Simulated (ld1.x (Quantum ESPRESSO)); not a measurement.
# C: generating and testing a PAW potential

Task: generate the file, and judge it by its errors in other configurations, its logarithmic derivatives, its ghosts and its cutoff.

The numbers are computed with ld1.x (Quantum ESPRESSO) 7.5 (LDA (PW92), scalar-relativistic, spin-unpolarised reference atom).

### 1 Starting point

Typed settings, in words:

| Quantity | Value |
| --- | --- |
| element | carbon (C, Z = 6) |
| type | PAW |
| frozen core | [He] |
| valence charge | 4 |
| reference configuration | 2s1.75 2p2.25 |
| partial waves | 2s (bound): rcut 0.80, rcutus 1.10 bohr; 2s channel at 0.85 Ry: rcut 0.80, rcutus 1.10 bohr; 2p (bound): rcut 1.45, rcutus 1.70 bohr; 2p channel at 0.5 Ry: rcut 1.45, rcutus 1.70 bohr; 3d channel at -0.1 Ry: rcut 1.75, rcutus 1.85 bohr; 3d channel at 1.4 Ry: rcut 1.75, rcutus 1.85 bohr |
| local potential | all-electron potential smoothed inside 1.80 bohr (lloc = -1) |
| core correction | Bessel-smoothed model core, default radius (core density twice the valence density) |
| augmentation charge | BG, radius 0.60 bohr |

The nodes and maxima of the atom's own shells, from an earlier all-electron run, set the scale for the radii.

All-electron outer shells of the reference configuration (LDA (PW92), scalar-relativistic, ld1.x):

| shell | level (eV) | outermost node (bohr) | outermost maximum (bohr) |
| --- | --- | --- | --- |
| 1s | -271.02 | – | 0.18 |
| 2s | -13.75 | 0.38 | 1.22 |
| 2p | -5.52 | – | 1.19 |

### 2 The generation run

C.in reads:

```
 &input
   title='C', zed=6., rel=1, dft='PW', iswitch=3,
   config='[He] 2s1.75 2p2.25 3d-2',
   nld=3, rlderiv=2.00, eminld=-3.0, emaxld=5.0, deld=0.02
 /
 &inputp
   pseudotype=3, lpaw=.true., tm=.true., lloc=-1, rcloc=1.80,
   nlcc=.true., new_core_ps=.true.,
   which_augfun='BG', rmatch_augfun=0.60,
   file_pseudopw='C.UPF', file_wfcaegen='ae.wfc', file_wfcncgen='nc.wfc', file_beta='beta', file_chi='chi', file_wfcusgen='us.wfc'
 /
6
2S  1  0   1.75   0.00  0.80  1.10  0.0
2S  1  0   0.00   0.85  0.80  1.10  0.0
2P  2  1   2.25   0.00  1.45  1.70  0.0
2P  2  1   0.00   0.50  1.45  1.70  0.0
3D  3  2  -2.00  -0.10  1.75  1.85  0.0
3D  3  2  -2.00   1.40  1.75  1.85  0.0
 &test
   configts(1)='2s1.75 2p2.25'
 /
```

The run is started by

```console
$ ld1.x < C.in > C.out
```

What the program wrote to C.out (without the banner and most projector matrices):

```text
     Program LD1 v.7.5
     --------------------------- All-electron run ----------------------------

     C
     scalar relativistic calculation

     atomic number is  6.00
     dft =PW   lsd =0 sic =0 latt =0  beta=0.20 tr2=1.0E-14
     Exchange-correlation= PW
                           (   1   4   0   0   0   0   0)
     mesh =1073 r(mesh) = 100.30751 a.u. xmin = -7.00 dx = 0.01250
     1 Ry =  13.60569312 eV, c = 137.03599908

     n l     nl                  e(Ry)          e(Ha)          e(eV)
     1 0     1S 1( 2.00)       -19.9199        -9.9600      -271.0242
     2 0     2S 1( 1.75)        -1.0109        -0.5055       -13.7543
     2 1     2P 1( 2.25)        -0.4059        -0.2029        -5.5219

     final scf error:  2.6E-15 reached in  22 iterations

     Etot =     -74.729891 Ry,     -37.364945 Ha,   -1016.751963 eV

     Ekin =      74.319995 Ry,      37.159997 Ha,    1011.175038 eV
     Encl =    -174.810818 Ry,     -87.405409 Ha,   -2378.422341 eV
     Eh   =      35.196377 Ry,      17.598188 Ha,     478.871103 eV
     Exc  =      -9.435445 Ry,      -4.717722 Ha,    -128.375763 eV

     normalization and overlap integrals

     s(1S/1S) =  1.000000  <r> =   0.2726  <r2> =    0.1007  r(max) =   0.1752
     s(2S/2S) =  1.000000  <r> =   1.5809  <r2> =    3.0312  r(max) =   1.2162
     s(2P/2P) =  1.000000  <r> =   1.7884  <r2> =    4.1953  r(max) =   1.1862

     ------------------------ End of All-electron run ------------------------

     --------------------- Generating PAW atomic setup --------------------

      Generating local potential from pseudized AE potential:
      Matching radius rcloc =   1.8000

      Local pseudo, rcloc= 1.792 Estimated cut-off energy=     7.55 Ry

      Computing core charge for nlcc:

       r > 0.52 : true rho core
      Core charge pseudized with two Bessel functions
      Integrated core pseudo-charge :   1.17
      Wfc-us  2S rcutus= 1.087  Estimated cut-off energy=    36.66 Ry
      Wfc-us  2S rcutus= 1.087  Estimated cut-off energy=    39.76 Ry
      Wfc-us  2P rcutus= 1.704  Estimated cut-off energy=    26.52 Ry
      Wfc-us  2P rcutus= 1.704  Estimated cut-off energy=    31.12 Ry
      Wfc-us  3D rcutus= 1.837  Estimated cut-off energy=    30.04 Ry
      Wfc-us  3D rcutus= 1.837  Estimated cut-off energy=    31.53 Ry

     Required augmentation: BG   radius:    0.600000
     Message from routine us2paw:
     WARNING: using Bloechl style augmentation functions is not a good idea, as analytical overlap are not implemented in pwscf: use BESSEL or GAUSS instead.
     Message from routine us2paw:
     WARNING: using Bloechl style augmentation functions is not a good idea, as analytical overlap are not implemented in pwscf: use BESSEL or GAUSS instead.
     Message from routine us2paw:
     WARNING: using Bloechl style augmentation functions is not a good idea, as analytical overlap are not implemented in pwscf: use BESSEL or GAUSS instead.
     Message from routine us2paw:
     WARNING: using Bloechl style augmentation functions is not a good idea, as analytical overlap are not implemented in pwscf: use BESSEL or GAUSS instead.
     [... 1 repeated line left out ...]
     WARNING: using Bloechl style augmentation functions is not a good idea, as analytical overlap are not implemented in pwscf: use BESSEL or GAUSS instead.
     [... 1 repeated line left out ...]
     WARNING: using Bloechl style augmentation functions is not a good idea, as analytical overlap are not implemented in pwscf: use BESSEL or GAUSS instead.
     [... 1 repeated line left out ...]
     WARNING: using Bloechl style augmentation functions is not a good idea, as analytical overlap are not implemented in pwscf: use BESSEL or GAUSS instead.
     [... 1 repeated line left out ...]
     WARNING: using Bloechl style augmentation functions is not a good idea, as analytical overlap are not implemented in pwscf: use BESSEL or GAUSS instead.
     [... 1 repeated line left out ...]
     WARNING: using Bloechl style augmentation functions is not a good idea, as analytical overlap are not implemented in pwscf: use BESSEL or GAUSS instead.
     [... 1 repeated line left out ...]
     WARNING: using Bloechl style augmentation functions is not a good idea, as analytical overlap are not implemented in pwscf: use BESSEL or GAUSS instead.
     [... 1 repeated line left out ...]
     WARNING: using Bloechl style augmentation functions is not a good idea, as analytical overlap are not implemented in pwscf: use BESSEL or GAUSS instead.
     [... 1 repeated line left out ...]
     WARNING: using Bloechl style augmentation functions is not a good idea, as analytical overlap are not implemented in pwscf: use BESSEL or GAUSS instead.
     [... 1 repeated line left out ...]
     WARNING: using Bloechl style augmentation functions is not a good idea, as analytical overlap are not implemented in pwscf: use BESSEL or GAUSS instead.
     [... 1 repeated line left out ...]
     WARNING: using Bloechl style augmentation functions is not a good idea, as analytical overlap are not implemented in pwscf: use BESSEL or GAUSS instead.
     [... 1 repeated line left out ...]
     WARNING: using Bloechl style augmentation functions is not a good idea, as analytical overlap are not implemented in pwscf: use BESSEL or GAUSS instead.
     [... 1 repeated line left out ...]
     WARNING: using Bloechl style augmentation functions is not a good idea, as analytical overlap are not implemented in pwscf: use BESSEL or GAUSS instead.
     [... 1 repeated line left out ...]
     WARNING: using Bloechl style augmentation functions is not a good idea, as analytical overlap are not implemented in pwscf: use BESSEL or GAUSS instead.
     [... 1 repeated line left out ...]
     WARNING: using Bloechl style augmentation functions is not a good idea, as analytical overlap are not implemented in pwscf: use BESSEL or GAUSS instead.
     [... 1 repeated line left out ...]
     WARNING: using Bloechl style augmentation functions is not a good idea, as analytical overlap are not implemented in pwscf: use BESSEL or GAUSS instead.
     [... 1 repeated line left out ...]
     WARNING: using Bloechl style augmentation functions is not a good idea, as analytical overlap are not implemented in pwscf: use BESSEL or GAUSS instead.
     [... 1 repeated line left out ...]
     WARNING: using Bloechl style augmentation functions is not a good idea, as analytical overlap are not implemented in pwscf: use BESSEL or GAUSS instead.
     [... 1 repeated line left out ...]
     WARNING: using Bloechl style augmentation functions is not a good idea, as analytical overlap are not implemented in pwscf: use BESSEL or GAUSS instead.
     [... 1 repeated line left out ...]
     WARNING: using Bloechl style augmentation functions is not a good idea, as analytical overlap are not implemented in pwscf: use BESSEL or GAUSS instead.
     [... 1 repeated line left out ...]
     WARNING: using Bloechl style augmentation functions is not a good idea, as analytical overlap are not implemented in pwscf: use BESSEL or GAUSS instead.
     [... 1 repeated line left out ...]
     WARNING: using Bloechl style augmentation functions is not a good idea, as analytical overlap are not implemented in pwscf: use BESSEL or GAUSS instead.
     [... 1 repeated line left out ...]
     WARNING: using Bloechl style augmentation functions is not a good idea, as analytical overlap are not implemented in pwscf: use BESSEL or GAUSS instead.
     Gaussians generated with zeta:    85.948351

     Estimated PAW energy =  -16.926102 Ryd

     The PAW screened D coefficients
     0.36571     0.40832     0.00000     0.00000     0.00000     0.00000
     0.40832     0.44858     0.00000     0.00000     0.00000     0.00000
     0.00000     0.00000    -0.53470    -0.38690     0.00000     0.00000
     0.00000     0.00000    -0.38690    -0.27133     0.00000     0.00000
     0.00000     0.00000     0.00000     0.00000    -0.02439    -0.03187
     0.00000     0.00000     0.00000     0.00000    -0.03187    -0.03763

     The PAW descreened D coefficients (US)
     0.31870     0.34443     0.00000     0.00000     0.00000     0.00000
     0.34443     0.36609     0.00000     0.00000     0.00000     0.00000
     0.00000     0.00000    -0.10130    -0.02226     0.00000     0.00000
     0.00000     0.00000    -0.02226     0.03341     0.00000     0.00000
     0.00000     0.00000     0.00000     0.00000    -0.03546    -0.03904
     0.00000     0.00000     0.00000     0.00000    -0.03904    -0.03917

     ------------------- End of pseudopotential generation -------------------

     [... the all-electron block is printed once more ...]


     Computing logarithmic derivative in   1.99274
     Computing logarithmic derivative in   1.99274
     Computing the partial wave expansion
     R is outside the sphere for l=    0 j= 0.00
     R is outside the sphere for l=    0 j= 0.00
     R is outside the sphere for l=    1 j= 0.00
     R is outside the sphere for l=    1 j= 0.00
     R is outside the sphere for l=    2 j= 0.00
     R is outside the sphere for l=    2 j= 0.00

     ---------------------- Testing the pseudopotential ----------------------

     C
     scalar relativistic calculation

     atomic number is  6.00   valence charge is  4.00
     dft = SLA  PW   NOGX NOGC   lsd =0 sic =0 latt =0  beta=0.20 tr2=1.0E-14
     mesh =1073 r(mesh) = 100.30751 xmin = -7.00 dx = 0.01250

     n l     nl             e AE (Ry)        e PS (Ry)    De AE-PS (Ry)
     1 0     2S   1( 1.75)       -1.01092       -1.01093        0.00000
     2 1     2P   1( 2.25)       -0.40585       -0.40585        0.00000

     eps = 4.1E-15  iter =  3

     Etot =     -74.729891 Ry,     -37.364945 Ha,   -1016.751963 eV
     Etotps =   -16.926110 Ry,      -8.463055 Ha,    -230.291456 eV

     Ekin =      11.360303 Ry,       5.680151 Ha,     154.564790 eV
     Encl =     -27.559949 Ry,     -13.779974 Ha,    -374.972203 eV
     Ehrt =       8.708980 Ry,       4.354490 Ha,     118.491703 eV
     Ecxc =      -9.435443 Ry,      -4.717722 Ha,    -128.375746 eV
     (Ecc =      -2.361823 Ry,      -1.180912 Ha,     -32.134242 eV)

     ---------------------- End of pseudopotential test ----------------------
```

Wall time 0.94 s (1 thread of Neoverse-V1, shared host). This counts the later configuration tests of the new file too.

Partial waves on a coarse radial grid (AE all-electron, PS pseudo):

| r (bohr) | 2s AE | 2s PS |
| --- | --- | --- |
| 0.093 | -0.3244 | 0.0793 |
| 0.185 | -0.3303 | 0.1584 |
| 0.278 | -0.1977 | 0.2396 |
| 0.370 | -0.0178 | 0.3210 |
| 0.463 | 0.1685 | 0.4035 |
| 0.555 | 0.3360 | 0.4840 |
| 0.648 | 0.4795 | 0.5619 |
| 0.740 | 0.5935 | 0.6331 |
| 0.833 | 0.6813 | 0.6962 |
| 0.925 | 0.7436 | 0.7473 |
| 1.018 | 0.7849 | 0.7852 |
| 1.110 | 0.8078 | 0.8078 |
| 1.203 | 0.8158 | 0.8158 |
| 1.295 | 0.8119 | 0.8119 |
| 1.388 | 0.7984 | 0.7984 |
| 1.480 | 0.7779 | 0.7779 |
| 1.573 | 0.7518 | 0.7518 |
| 1.665 | 0.7222 | 0.7222 |
| 1.758 | 0.6896 | 0.6896 |
| 1.850 | 0.6557 | 0.6557 |
| 1.943 | 0.6208 | 0.6208 |
| 2.035 | 0.5860 | 0.5860 |
| 2.128 | 0.5511 | 0.5511 |
| 2.220 | 0.5173 | 0.5173 |
| 2.313 | 0.4842 | 0.4842 |
| 2.405 | 0.4526 | 0.4526 |

### 3 Testing the new file in other configurations

C.test.in reads:

```
 &input
   title='C', zed=6., rel=1, dft='PW', iswitch=2,
   config='[He] 2s1.75 2p2.25 3d-2'
 /
 &test
   file_pseudo='C.UPF', nconf=10,
   configts(1)='2s1.75 2p2.25',
   configts(2)='2s2 2p2',
   configts(3)='2s2 2p1',
   configts(4)='2s2 2p0',
   configts(5)='2s1 2p3',
   configts(6)='2s1 2p2',
   configts(7)='2s2 2p1.5',
   configts(8)='2s1 2p0',
   configts(9)='2s1.75 2p2.25', lsdts(9)=1,
   configts(10)='2s2 2p2', lsdts(10)=1
 /
```

The run is started by

```console
$ ld1.x < C.test.in > C.test.out
```

C.test.out, the pseudopotential blocks, shortened:

```text
     ---------------------- Testing the pseudopotential ----------------------

     C
     scalar relativistic calculation

     atomic number is  6.00   valence charge is  4.00
     dft =SLA  PW   NOGX NOGC   lsd =0 sic =0 latt =0  beta=0.20 tr2=1.0E-14
     mesh =1073 r(mesh) = 100.30751 xmin = -7.00 dx = 0.01250

     n l     nl             e AE (Ry)        e PS (Ry)    De AE-PS (Ry)
     1 0     2S   1( 1.75)       -1.01092       -1.01093        0.00000
     2 1     2P   1( 2.25)       -0.40585       -0.40585        0.00000

     eps = 4.1E-15  iter =  3

     Etot =     -74.729891 Ry,     -37.364945 Ha,   -1016.751963 eV
     Etotps =   -16.926110 Ry,      -8.463055 Ha,    -230.291456 eV

     Ekin =      11.360303 Ry,       5.680151 Ha,     154.564790 eV
     Encl =     -27.559949 Ry,     -13.779974 Ha,    -374.972203 eV
     Ehrt =       8.708980 Ry,       4.354490 Ha,     118.491703 eV
     Ecxc =      -9.435443 Ry,      -4.717722 Ha,    -128.375746 eV
     (Ecc =      -2.361823 Ry,      -1.180912 Ha,     -32.134242 eV)

     ---------------------- End of pseudopotential test ----------------------

     ---------------------- Testing the pseudopotential ----------------------

     C
     [...]
     n l     nl             e AE (Ry)        e PS (Ry)    De AE-PS (Ry)
     1 0     2S   1( 2.00)       -1.00247       -1.00252        0.00005
     2 1     2P   1( 2.00)       -0.39806       -0.39803       -0.00003

     eps = 9.5E-15  iter =  7

     Etot =     -74.881076 Ry,     -37.440538 Ha,   -1018.808934 eV
     Etotps =   -17.077305 Ry,      -8.538653 Ha,    -232.348578 eV
     dEtot_ae =      -0.151185 Ry
     dEtot_ps =      -0.151196 Ry,   Delta E=       0.000011 Ry

     [...]
     ---------------------- End of pseudopotential test ----------------------

     ---------------------- Testing the pseudopotential ----------------------

     C
     [...]
     n l     nl             e AE (Ry)        e PS (Ry)    De AE-PS (Ry)
     1 0     2S   1( 2.00)       -1.88185       -1.88211        0.00026
     2 1     2P   1( 1.00)       -1.25831       -1.25830       -0.00001

     eps = 1.1E-15  iter =  6

     Etot =     -74.073714 Ry,     -37.036857 Ha,   -1007.824220 eV
     Etotps =   -16.269974 Ry,      -8.134987 Ha,    -221.364273 eV
     dEtot_ae =       0.656177 Ry
     dEtot_ps =       0.656136 Ry,   Delta E=       0.000041 Ry

     [...]
     ---------------------- End of pseudopotential test ----------------------
```

7 tests gave no usable energy difference (2s2 2p0; 2s1 2p3; 2s1 2p2; 2s2 2p1.5; others); the test run stopped with "negative rho".

The tests as a table, with energies relative to 2s1.75 2p2.25.

```csv
valence configuration,charge,ΔE all-electron (eV),error AE − PS (meV)
2s2 2p2,0,-2.057,+0.1
2s2 2p1,+1,8.928,+0.6
```

### 4 Logarithmic derivatives

Taken from the files of the generation run. The phase is arctan(r·u′/u) with u = r·R, unwrapped, with energies in Ry. A pole is an energy at which the radial function vanishes at the test radius. The pseudo phase is shifted by a multiple of π to meet the all-electron one at the reference energy. Levels narrower than the energy grid can be missing from the poles. The last column is the largest difference on the grid between −1 and +1 Ry.

| channel | radius (bohr) | reference (Ry) | poles AE | poles PS | window around the reference with phases within 0.05 rad (Ry) | largest difference near zero (rad) |
| --- | --- | --- | --- | --- | --- | --- |
| s | 1.99 | -1.01 | 0.17 | 0.17 | the whole range | 0.000 |
| p | 1.99 | -0.41 | 0.65 | 0.65 | below 3.3 | 0.000 |
| d | 1.99 | -0.10 | none | none | the whole range | 0.000 |

Phases (rad) along the scan:

| E (Ry) | p AE | p PS | s AE | s PS |
| --- | --- | --- | --- | --- |
| -3.00 | 1.245 | 1.246 | 1.168 | 1.168 |
| -2.52 | 1.203 | 1.204 | 1.076 | 1.076 |
| -2.04 | 1.138 | 1.138 | 0.888 | 0.888 |
| -1.56 | 1.021 | 1.022 | 0.358 | 0.358 |
| -1.08 | 0.749 | 0.749 | -0.772 | -0.772 |
| -0.60 | -0.137 | -0.137 | -1.308 | -1.308 |
| -0.12 | -1.148 | -1.148 | -1.503 | -1.503 |
| 0.36 | -1.474 | -1.474 | -1.605 | -1.605 |
| 0.84 | -1.617 | -1.617 | -1.676 | -1.676 |
| 1.32 | -1.712 | -1.711 | -1.736 | -1.736 |
| 1.80 | -1.794 | -1.793 | -1.795 | -1.795 |
| 2.28 | -1.886 | -1.882 | -1.863 | -1.863 |
| 2.76 | -2.012 | -1.998 | -1.950 | -1.951 |
| 3.24 | -2.220 | -2.178 | -2.082 | -2.082 |
| 3.72 | -2.636 | -2.503 | -2.307 | -2.308 |
| 4.20 | -3.368 | -3.087 | -2.739 | -2.742 |
| 4.68 | -3.967 | -3.720 | -3.414 | -3.420 |

### 5 Plane-wave convergence, by spherical Bessel functions

This step uses the generator's waves and projectors in a separate script. Basis: spherical Bessel functions vanishing at 20 bohr, q² up to the cutoff; potential fixed at the reference.

All-electron valence levels (Ry): 2s -1.0109, 2p -0.4058. The lowest levels of each channel (Ry) by cutoff; the last column sums, over occupied levels, occupation times the distance from the level at 400 Ry. A positive value at high cutoff is not a bound level.

| cutoff (Ry) | s #1 | p #1 | d #1 | f #1 | Σ f·Δε (mRy) |
| --- | --- | --- | --- | --- | --- |
| 8 | -0.9936 | -0.2732 | 0.0738 | 0.1176 | 329.1 |
| 10 | -0.9941 | -0.3209 | 0.0738 | 0.1176 | 220.9 |
| 15 | -0.9994 | -0.3861 | 0.0738 | 0.1176 | 65.0 |
| 18 | -1.0045 | -0.3972 | 0.0738 | 0.1176 | 31.1 |
| 25 | -1.0090 | -0.4056 | 0.0738 | 0.1176 | 4.4 |
| 30 | -1.0104 | -0.4058 | 0.0738 | 0.1176 | 1.5 |
| 35 | -1.0108 | -0.4058 | 0.0738 | 0.1176 | 0.7 |
| 40 | -1.0109 | -0.4059 | 0.0738 | 0.1176 | 0.5 |
| 45 | -1.0109 | -0.4059 | 0.0738 | 0.1176 | 0.3 |
| 400 | -1.0111 | -0.4059 | 0.0738 | 0.1176 | 0.0 |

The sum stays within 10 mRy from 25 Ry and within 1 mRy from 35 Ry. The sum leaves out empty levels, which can need more. Ghost test: no level below the all-electron spectrum of its channel (s, p, d, f tested).

### 6 What came out

```
                                                quantity                                     value
               cutoffs for 10 and 1 mRy, occupied levels                           25 Ry and 35 Ry
                                            bound ghosts                                none found
                            largest test error (AE − PS)  +0.6 meV, for 2s2 2p1 (7 tests unsolved)
largest phase difference near zero energy, channels read                                 0.000 rad
         lowest eigenvalue of the overlap (Bessel basis)                                 0.678 (s)
```

What this shows: The worst unpolarised test, 2s2 2p1, is off by 0.6 meV on 8.9 eV; by total energies transferability rates as very good where solved. The test run broke off, so later configurations gave nothing; the verdict rests on few tests. It counts as soft on the atom at that tolerance, with 25 Ry needed at the looser tolerance. It is free of bound ghosts as far as tested. Near zero energy the phases of the channels with partial waves agree within 0.001 rad. All of this concerns the isolated atom, not yet a solid.
